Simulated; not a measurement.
# Li: a trial structure relaxed

The task: take a trial cell of Li to zero force and stress.

Computed with an electronic-structure code (DFT PBE, scalar-relativistic, plane waves, PAW, unless a step's input says otherwise).

**1. The starting structure**

The structure is hexagonal, space group P6/mmm (No. 191). Conventional cell: a = 2.527 Å, b = 2.527 Å, c = 14.000 Å, α = 90.00°, β = 90.00°, γ = 120.00°. Li (site symmetry 6/mmm) has 6 Li at 2.53 Å as nearest neighbours.

As a file:

```
CELL_PARAMETERS angstrom
2.52671 0.00000 0.00000
-1.26336 2.18820 0.00000
0.00000 0.00000 14.00000
ATOMIC_POSITIONS crystal
Li 0.00000 0.00000 0.50000
```

The cell is invented: random sheet by layer group and Wyckoff sites. Lengths come from tabulated atomic sizes and are only a guess.

Only a and b are periodic; c spans vacuum, so the box's volume, pressure and space group aren't properties of the sheet.

**2. Probe: one point on a coarse mesh**

The input, input.yaml:

```yaml
crystal:
  lattice:
    - [2.526715, 0.0, 0.0]
    - [-1.263357, 2.188199, 0.0]
    - [0.0, 0.0, 14.0]
  atoms:
    - { symbol: Li, position: [0.0, 0.0, 0.5] }
  periodic: [true, true, false]
basis:
  ecutwfc: 420
kpoints:
  mp_grid: { grid: [6, 6, 1] }
hamiltonian:
  xc: pbe
scf:
  occupations: { method: gaussian, width: 0.1 }
  lower_state_search: "off"
output:
  forces: true
  stress: true
  eigenvalues: true
```

Run with:

```
$ dft run input.yaml --threads 1 --pin off --max-ram 2048MiB --backend cpu --events-out ev --progress --plain --runs-dir out
```

The log of the run (excerpt; [...] marks lines left out):

```text
Warning: crystal.periodic: the lattice vector that does not repeat stood 0.000° off the slab's normal, 14.000 Å along it as the deck builds it. The run solves the slab on a vector along the normal, 23.800 Å long, with every atom where it was (on the deck's vector they left 14.00 Å outside [...]
Warning: RAYON_NUM_THREADS=1 ignored (pool sized by the plan → 1); use --threads N
[...]
Pseudopotentials: kind: paw
Pseudopotential: Li, paw, valence charge 3, recommended cutoff 420 eV (normal), Li.paw
Functional definition: PBE
[...]
Crystal: 1 atoms, lattice volume = 131.589 Å³
Basis set: ecut = 420 eV, 2605 PW (Γ), exchange–correlation on 36×36×320 points (8 copies of the dense FFT grid, shifted against one another)
Bands: 6, of which v1, the nominal top of the filled ones, is band 2 counted from 1 (1 counted from 0)
Symmetry: 24 space group operations
[...]
SCF iter   1: F=—  HF=-203.893864 eV  |F-HF|=—  |Δ(HF+E_count)|=         —  Δρ=1.19e-3  dr2=1.04e-2  ethr=1.77e-3  ⟨swp⟩=5.7  Hψ=396  notcnv=0
[...]
SCF iter   6: F=-203.892920 eV  HF=-203.892920 eV  |F-HF|=2.13e-8  |Δ(HF+E_count)|=   1.46e-6  Δρ=7.27e-7  dr2=2.99e-10  ethr=1.62e-9  ⟨swp⟩=7.3  Hψ=284  notcnv=0
[...]
SCF converged after 6 iterations
Free energy (F): -203.892920 eV
[...]
E sigma→0 (E₀):  -203.888649 eV
Entropy (-TS):   -0.008542 eV (-8.542 meV/atom)
Fermi energy:    -3.891922 eV
[...]
--- Forces (eV/Å), atoms counted from 1 ---
  atom   1  Li     0.00000000     0.00000000     0.00000000
[...]
--- 2D stress c σ (N/m, compression-positive) ---
        5.002113       0.000000       0.000000
        0.000000       5.002113       0.000000
        0.000000       0.000000       0.000000
  P = ½ c Tr σ = 5.0021 N/m
--- Band table (eV; the first three rows and the last of 7) ---
  k-point 0: bands = ["-50.2652", "-6.0561", "-3.8655", "-0.4889 (-0.4950°)", "-0.0377", "0.6933"]
[...]
  ° read free of the cell's end (the report's vacuum.weakly_bound_levels)
```

Wall time 0.52 s (1 thread of Intel Xeon 6975P-C (Granite Rapids), shared host); peak memory 0.34 GiB.

The probe gives largest force 0.00 eV/Å, gap on this mesh none (metal). A guess like this is first relaxed loosely on the coarse mesh.

[end of part 1 of 3]
